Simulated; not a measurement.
# SrTiO3: band edges up the ladder

Aim: the gap, band edges and levels at named points of SrTiO3.

Program: an electronic-structure code. Level of theory: DFT PBEsol, scalar-relativistic, plane waves, PAW. These are calculated values, not measurements.

That is the level of the relaxation; later steps name their own.

1 further run of the same task is left out (set aside as unsound or not needed).

## Step 1: The structure to begin with

The structure is cubic, space group Pm-3m (No. 221). The conventional cell has a = 3.891 Å, b = 3.891 Å, c = 3.891 Å, α = 90.00°, β = 90.00°, γ = 90.00°. Sr (site symmetry m-3m) has 12 O at 2.75 Å as nearest neighbours. Around Ti (site symmetry m-3m) lie 6 O at 1.95 Å. O (site symmetry 4/mmm) is surrounded by 2 Ti at 1.95 Å and 4 Sr at 2.75 Å.

Structure file:

```
Sr Ti O
1.0
     3.89112    0.00000    0.00000
     0.00000    3.89112    0.00000
     0.00000    0.00000    3.89112
Sr Ti O
1 1 3
Cartesian
  1.9456 1.9456 1.9456
  0.0000 0.0000 0.0000
  1.9456 0.0000 0.0000
  0.0000 1.9456 0.0000
  0.0000 0.0000 1.9456
```

It is the result of an earlier relaxation at this level (volume 11.78 Å³/atom; gap on the mesh: 1.85 eV).

## Step 2: Band edges over the whole zone

Input file input.yaml:

```yaml
crystal:
  lattice:
    - [3.8911204487, 0.0, 0.0]
    - [0.0, 3.8911204487, 0.0]
    - [0.0, 0.0, 3.8911204487]
  atoms:
    - { symbol: Sr, position: [0.5, 0.5, 0.5] }
    - { symbol: Ti, position: [0.0, 0.0, 0.0] }
    - { symbol: O, position: [0.5, 0.0, 0.0] }
    - { symbol: O, position: [0.0, 0.5, 0.0] }
    - { symbol: O, position: [0.0, 0.0, 0.5] }
basis:
  ecutwfc: 420
kpoints:
  mp_grid: { grid: [8, 8, 8] }
  band_path: { path: [VBM, CBM], npoints: 2 }
hamiltonian:
  xc: pbesol
scf:
  occupations: { method: gaussian, width: 0.02 }
output:
  forces: true
  stress: true
  eigenvalues: true
```

Run with:

```console
$ dft run input.yaml --threads 2 --pin off --max-ram 5120MiB --backend cpu --events-out ev --progress --plain --runs-dir out
```

What it wrote:

```text
Warning: RAYON_NUM_THREADS=2 ignored (pool sized by the plan → 2); use --threads N
Engine: dft, aarch64-unknown-linux-gnu
Pseudopotentials: kind: paw
Pseudopotential: Sr, paw, valence charge 10, recommended cutoff 420 eV (normal), Sr.paw
Pseudopotential: Ti, paw, valence charge 12, recommended cutoff 420 eV (normal), Ti.paw
Pseudopotential: O, paw, valence charge 6, recommended cutoff 420 eV (normal), O.paw
Functional definition: PBEsol
  exchange = pbesol_x
  correlation = pbesol_c
Crystal: 5 atoms, lattice volume = 58.915 Å³
Basis set: ecut = 420 eV, 1189 PW (Γ), exchange–correlation on 54×54×54 points (8 copies of the dense FFT grid, shifted against one another)
Bands: 25, of which v1, the nominal top of the filled ones, is band 20 counted from 1 (19 counted from 0)
Symmetry: 48 space group operations
Space group: Pm-3m (ITA 221), of the structure as read, at distance tolerance 3.9e-5 Å
k-points: 35 of 512
Non-local potential: Sr, projectors of the file, l = 0: 3, l = 1: 2, l = 2: 2
Non-local potential: Ti, projectors of the file, l = 0: 3, l = 1: 2, l = 2: 3, l = 3: 1
Non-local potential: O, projectors of the file, l = 0: 2, l = 1: 2, l = 2: 1
PAW form: soft (Blöchl's): semilocal exchange-correlation on the pseudo side does not see the compensation charge
PAW frozen core: Sr, regenerated for the run's functional, and the local potential with it (the file was generated under x = pbe(κ = 0.804, μ = 0.2195149727645171), c = pbe(β = 0.06672455060314922))
PAW frozen core: Ti, regenerated for the run's functional, and the local potential with it (the file was generated under x = pbe(κ = 0.804, μ = 0.2195149727645171), c = pbe(β = 0.06672455060314922))
PAW frozen core: O, regenerated for the run's functional, and the local potential with it (the file was generated under x = pbe(κ = 0.804, μ = 0.2195149727645171), c = pbe(β = 0.06672455060314922))
PAW one-centre angular grid: Sr, 110 points (default); XC on 64 Gauss nodes
PAW one-centre angular grid: Ti, 590 points (default); XC on 64 Gauss nodes
PAW one-centre angular grid: O, 110 points (default); XC on 64 Gauss nodes
Initial density: superposition of atomic densities (neutral atoms: chi_scale 0, normalization atom), corrected by the library's trained network
Initial wavefunctions: pseudopotential atomic-orbital guess
Functional: x = pbesol(κ = 0.804, μ = 0.12345679012345678), c = pbesol(β = 0.046)
SCF iter   1: F=—  HF=-7657.273096 eV  |F-HF|=—  |Δ(HF+E_count)|=         —  Δρ=1.69e-2  dr2=1.42e-1  ethr=1.77e-3  ⟨swp⟩=7.5  Hψ=4658  notcnv=0
preconditioner: auto → Resta (q_TF=auto, 2.558 Å⁻¹)  ε∞=5.7  [insulator: Δε(μ)=1.653 eV  Ē_g=12.253 eV  σ=0.020 eV  W_gap=1.00  n_scr=18 (ndim 8)  ℏωp=26.5 eV  f_vac=0.000  D(μ)=0.00/eV (n_scr^D=0)  ε∞_Penn≈5.7]
SCF iter   2: F=—  HF=-7657.244801 eV  |F-HF|=—  |Δ(HF+E_count)|=   2.83e-2  Δρ=4.28e-3  dr2=1.22e-2  ethr=3.55e-4  ⟨swp⟩=2.0  Hψ=1542  notcnv=0  defer=34
SCF iter   3: F=—  HF=-7657.242895 eV  |F-HF|=—  |Δ(HF+E_count)|=   1.91e-3  Δρ=1.38e-3  dr2=1.21e-3  ethr=3.05e-5  ⟨swp⟩=2.0  Hψ=1287  notcnv=0  defer=35
SCF iter   4: F=—  HF=-7657.242742 eV  |F-HF|=—  |Δ(HF+E_count)|=   1.53e-4  Δρ=1.35e-4  dr2=4.69e-6  ethr=3.02e-6  ⟨swp⟩=2.0  Hψ=1237  notcnv=0  defer=35
SCF iter   5: F=—  HF=-7657.242988 eV  |F-HF|=—  |Δ(HF+E_count)|=   2.46e-4  Δρ=2.96e-5  dr2=3.16e-7  ethr=1.17e-8  ⟨swp⟩=2.0  Hψ=1529  notcnv=0  defer=35
SCF iter   6: F=-7657.242988 eV  HF=-7657.242988 eV  |F-HF|=2.08e-8  |Δ(HF+E_count)|=   3.32e-7  Δρ=5.94e-6  dr2=2.21e-8  ethr=2.50e-10  ⟨swp⟩=9.8  Hψ=4248  notcnv=0
SCF 1 converged in 6 iterations: F = -7657.242988 eV  dr2 = 2.21e-8
NSCF: frozen V_eff on 20 k-points
NSCF: frozen V_eff on 20 k-points
NSCF: frozen V_eff on 20 k-points
NSCF: frozen V_eff on 20 k-points
NSCF: frozen V_eff on 4 k-points
NSCF: frozen V_eff on 6 k-points
NSCF: frozen V_eff on 6 k-points
NSCF: frozen V_eff on 6 k-points
NSCF: frozen V_eff on 6 k-points
NSCF: frozen V_eff on 3 k-points
NSCF: frozen V_eff on 3 k-points
SCF converged after 6 iterations
Free energy (F): -7657.242988 eV
Harris-Foulkes:  -7657.242988 eV  (|F-HF|=2.08e-8)
Internal energy: -7657.242988 eV  (E = F + TS)
E sigma→0 (E₀):  -7657.242988 eV
Fermi energy:    10.930069 eV
--- Per-component energies (eV) ---
  E_band       = -202.080038
  E_kinetic    = 1046.211883
  E_local      = -2367.035517  (includes V_loc(G=0)·N_el)
  E_nonlocal   = 351.496983
  E_hartree    = 825.558289
  E_xc         = -491.039939
  E_vxc        = -569.042997  (∫ρ·V_xc dr)
  E_paw        = -4121.206414  (= ΣΔE_a)
  E_vpaw       = -314.837197  (= ΣTr[D̂ρ^β])
  E_aug_tail   = 0.007591  (compensation charges beyond the density's cutoff)
  E_ewald      = -2901.615460
  E_core_change = 0.379595  (= ΣΔE_core)
  E_smearing   = -0.000000  (= −TS)
  E_closure    = 0.000000  (closes the sum)
  Σ components = -7657.242988   (vs F -7657.242988, Δ=0.00e0)
--- Forces (eV/Å), atoms counted from 1 ---
  atom   1  Sr     0.00000000    -0.00000000    -0.00000000
  atom   2  Ti    -0.00000000     0.00000000    -0.00000000
  atom   3  O      0.00000000    -0.00000000    -0.00000000
  atom   4  O      0.00000000     0.00000000     0.00000000
  atom   5  O      0.00000000     0.00000000     0.00000000
  max |Σ_I F_I| component: 3.53e-29 eV/Å
--- Stress (GPa, compression-positive) ---
       -0.002382       0.000000       0.000000
        0.000000      -0.002382       0.000000
        0.000000       0.000000      -0.002382
  P = ⅓ Tr σ = -0.0024 GPa (-0.024 kbar)
--- Band table (eV; the first three rows and the last of 35) ---
  k-point 0: bands = ["-46.0801", "-22.5438", "-22.4674", "-22.4674", "-22.4674", "-7.3855", "-6.3717", "-6.3717", "-4.5717", "-4.5717", "-4.5717", "7.1523", "7.1523", "7.1523", "8.7957", "8.7957", "8.7957", "9.6626", "9.6626", "9.6626", "11.8560", "11.8560", "11.8560", "14.4592", "14.4592"]
  k-point 1: bands = ["-46.0799", "-22.5658", "-22.4669", "-22.4669", "-22.4528", "-7.3909", "-6.3743", "-6.3655", "-4.5642", "-4.5642", "-4.4630", "6.9438", "7.1392", "7.1392", "8.5854", "8.5854", "8.6524", "9.1762", "9.5609", "9.5609", "11.8810", "12.2229", "12.2229", "14.4650", "14.9269"]
  k-point 2: bands = ["-46.0794", "-22.6063", "-22.4657", "-22.4657", "-22.4297", "-7.4562", "-6.3505", "-6.2858", "-4.5459", "-4.5459", "-4.2344", "6.4211", "7.1129", "7.1129", "8.1398", "8.1398", "8.3051", "8.3377", "9.4139", "9.4139", "11.9429", "12.9615", "12.9615", "14.4728", "15.7696"]
  k-point 34: bands = ["-46.0759", "-22.5366", "-22.5366", "-22.5366", "-22.4768", "-5.9797", "-5.9797", "-5.9797", "-4.8624", "-4.8624", "-4.8624", "5.3019", "5.7810", "5.7810", "6.2072", "6.2072", "6.2072", "10.0041", "10.0041", "10.0041", "14.5691", "14.5691", "14.5691", "16.9417", "16.9417"]
```

Run time: 4.1 s. Hardware: 2 threads of Arm Neoverse V1, shared host; peak memory 0.35 GiB.

## Step 3: The run at PBEsol on the hybrid's mesh

Edit input.yaml of step 2 so:

```diff
@@ -14,4 +14,6 @@
 kpoints:
-  mp_grid: { grid: [8, 8, 8] }
-  band_path: { path: [VBM, CBM], npoints: 2 }
+  mp_grid: { grid: [4, 4, 4] }
+  band_path:
+    path: [[0.0, 0.0, 0.0], [0.0, 0.5, 0.0], [0.5, 0.5, 0.0], [0.5, 0.5, 0.5]]
+    npoints: 1
 hamiltonian:
@@ -20,2 +22,3 @@
   occupations: { method: gaussian, width: 0.02 }
+  n_extra_bands: 5
 output:
```

Run with:

```console
$ dft run input.yaml --threads 2 --pin off --max-ram 5120MiB --backend cpu --events-out ev --progress --plain --runs-dir out
```

What it wrote:

```text
Warning: RAYON_NUM_THREADS=2 ignored (pool sized by the plan → 2); use --threads N
scf.n_extra_bands = 5 over 20 filled bands (N_el = 40.0): the run solves 25 bands
[... 8 set-up lines as earlier in the session ...]
Crystal: 5 atoms, lattice volume = 58.915 Å³
Basis set: ecut = 420 eV, 1189 PW (Γ), exchange–correlation on 54×54×54 points (8 copies of the dense FFT grid, shifted against one another)
Bands: 25, of which v1, the nominal top of the filled ones, is band 20 counted from 1 (19 counted from 0)
[... 2 set-up lines as earlier in the session ...]
k-points: 10 of 64
[... 13 set-up lines as earlier in the session ...]
SCF iter   1: F=—  HF=-7657.252297 eV  |F-HF|=—  |Δ(HF+E_count)|=         —  Δρ=1.61e-2  dr2=1.26e-1  ethr=1.77e-3  ⟨swp⟩=7.6  Hψ=1328  notcnv=0
preconditioner: auto → Resta (q_TF=auto, 2.558 Å⁻¹)  ε∞=5.7  [insulator: Δε(μ)=1.653 eV  Ē_g=12.251 eV  σ=0.020 eV  W_gap=1.00  n_scr=18 (ndim 8)  ℏωp=26.5 eV  f_vac=0.000  D(μ)=0.00/eV (n_scr^D=0)  ε∞_Penn≈5.7]
SCF iter   2: F=—  HF=-7657.225513 eV  |F-HF|=—  |Δ(HF+E_count)|=   2.68e-2  Δρ=3.95e-3  dr2=1.01e-2  ethr=3.15e-4  ⟨swp⟩=2.0  Hψ=445  notcnv=0  defer=9
SCF iter   3: F=—  HF=-7657.223931 eV  |F-HF|=—  |Δ(HF+E_count)|=   1.58e-3  Δρ=1.28e-3  dr2=9.75e-4  ethr=2.53e-5  ⟨swp⟩=2.1  Hψ=373  notcnv=0  defer=10
SCF iter   4: F=—  HF=-7657.223829 eV  |F-HF|=—  |Δ(HF+E_count)|=   1.02e-4  Δρ=1.23e-4  dr2=4.33e-6  ethr=2.44e-6  ⟨swp⟩=2.0  Hψ=336  notcnv=0  defer=10
SCF iter   5: F=—  HF=-7657.224076 eV  |F-HF|=—  |Δ(HF+E_count)|=   2.47e-4  Δρ=2.84e-5  dr2=3.09e-7  ethr=1.08e-8  ⟨swp⟩=2.0  Hψ=440  notcnv=0  defer=10
SCF iter   6: F=-7657.224076 eV  HF=-7657.224076 eV  |F-HF|=1.67e-8  |Δ(HF+E_count)|=   2.93e-7  Δρ=5.79e-6  dr2=2.20e-8  ethr=2.50e-10  ⟨swp⟩=9.7  Hψ=1212  notcnv=0
SCF 1 converged in 6 iterations: F = -7657.224076 eV  dr2 = 2.20e-8
NSCF: frozen V_eff on 4 k-points
SCF converged after 6 iterations
Free energy (F): -7657.224076 eV
Harris-Foulkes:  -7657.224076 eV  (|F-HF|=1.67e-8)
Internal energy: -7657.224076 eV  (E = F + TS)
E sigma→0 (E₀):  -7657.224076 eV
Fermi energy:    10.925228 eV
--- Per-component energies (eV) ---
  E_band       = -202.157478
  E_kinetic    = 1046.235566
  E_local      = -2366.894081  (includes V_loc(G=0)·N_el)
  E_nonlocal   = 351.447787
  E_hartree    = 825.442625
  E_xc         = -491.037557
  E_vxc        = -569.039841  (∫ρ·V_xc dr)
  E_paw        = -4121.190147  (= ΣΔE_a)
  E_vpaw       = -314.802606  (= ΣTr[D̂ρ^β])
  E_aug_tail   = 0.007594  (compensation charges beyond the density's cutoff)
  E_ewald      = -2901.615460
  E_core_change = 0.379595  (= ΣΔE_core)
  E_smearing   = -0.000000  (= −TS)
  E_closure    = -0.000000  (closes the sum)
  Σ components = -7657.224076   (vs F -7657.224076, Δ=0.00e0)
--- Forces (eV/Å), atoms counted from 1 ---
  atom   1  Sr     0.00000000     0.00000000     0.00000000
  atom   2  Ti    -0.00000000     0.00000000     0.00000000
  atom   3  O     -0.00000000    -0.00000000    -0.00000000
  atom   4  O      0.00000000     0.00000000     0.00000000
  atom   5  O      0.00000000     0.00000000     0.00000000
  max |Σ_I F_I| component: 5.08e-29 eV/Å
--- Stress (GPa, compression-positive) ---
        0.050488       0.000000       0.000000
        0.000000       0.050488       0.000000
        0.000000       0.000000       0.050488
  P = ⅓ Tr σ = 0.0505 GPa (0.505 kbar)
--- Band table (eV; the first three rows and the last of 10) ---
  k-point 0: bands = ["-46.1025", "-22.5423", "-22.4882", "-22.4882", "-22.4882", "-7.3817", "-6.3676", "-6.3676", "-4.5701", "-4.5701", "-4.5701", "7.1548", "7.1548", "7.1548", "8.8001", "8.8001", "8.8001", "9.6672", "9.6672", "9.6672", "11.8415", "11.8415", "11.8415", "14.4416", "14.4416"]
  k-point 1: bands = ["-46.1018", "-22.6149", "-22.4865", "-22.4865", "-22.4403", "-7.4527", "-6.3464", "-6.2820", "-4.5444", "-4.5444", "-4.2324", "6.4218", "7.1153", "7.1153", "8.1419", "8.1419", "8.3082", "8.3418", "9.4180", "9.4180", "11.9278", "12.9487", "12.9487", "14.4550", "15.7556"]
  k-point 2: bands = ["-46.1011", "-22.6649", "-22.4848", "-22.4848", "-22.4144", "-7.6108", "-6.3250", "-6.0115", "-4.5183", "-4.5183", "-3.9638", "5.6237", "7.1133", "7.1133", "7.4659", "7.5924", "7.5924", "7.9565", "9.2806", "9.2806", "12.0189", "13.8521", "13.8521", "14.4615", "16.6841"]
  k-point 9: bands = ["-46.0983", "-22.5572", "-22.5572", "-22.5572", "-22.4753", "-5.9759", "-5.9759", "-5.9759", "-4.8608", "-4.8608", "-4.8608", "5.3034", "5.7789", "5.7789", "6.2079", "6.2079", "6.2079", "10.0090", "10.0090", "10.0090", "14.5540", "14.5540", "14.5540", "16.9431", "16.9431"]
```

Wall time 1.1 s (2 threads of Arm Neoverse V1, shared host); peak memory 0.31 GiB.

Levels at named points, in eV from the top of the last band filled by count:

```csv
point,band 18,band 19,band 20,band 21,band 22,band 23
Γ,-0.34,-0.34,-0.34,1.83,1.83,1.83
X,-2.05,-0.73,-0.73,2.01,3.84,3.84
M,-1.59,-1.59,-0.09,3.85,3.85,4.31
R,0.00,0.00,0.00,4.55,4.55,4.55
```

(Continued in part 2 of 2.)
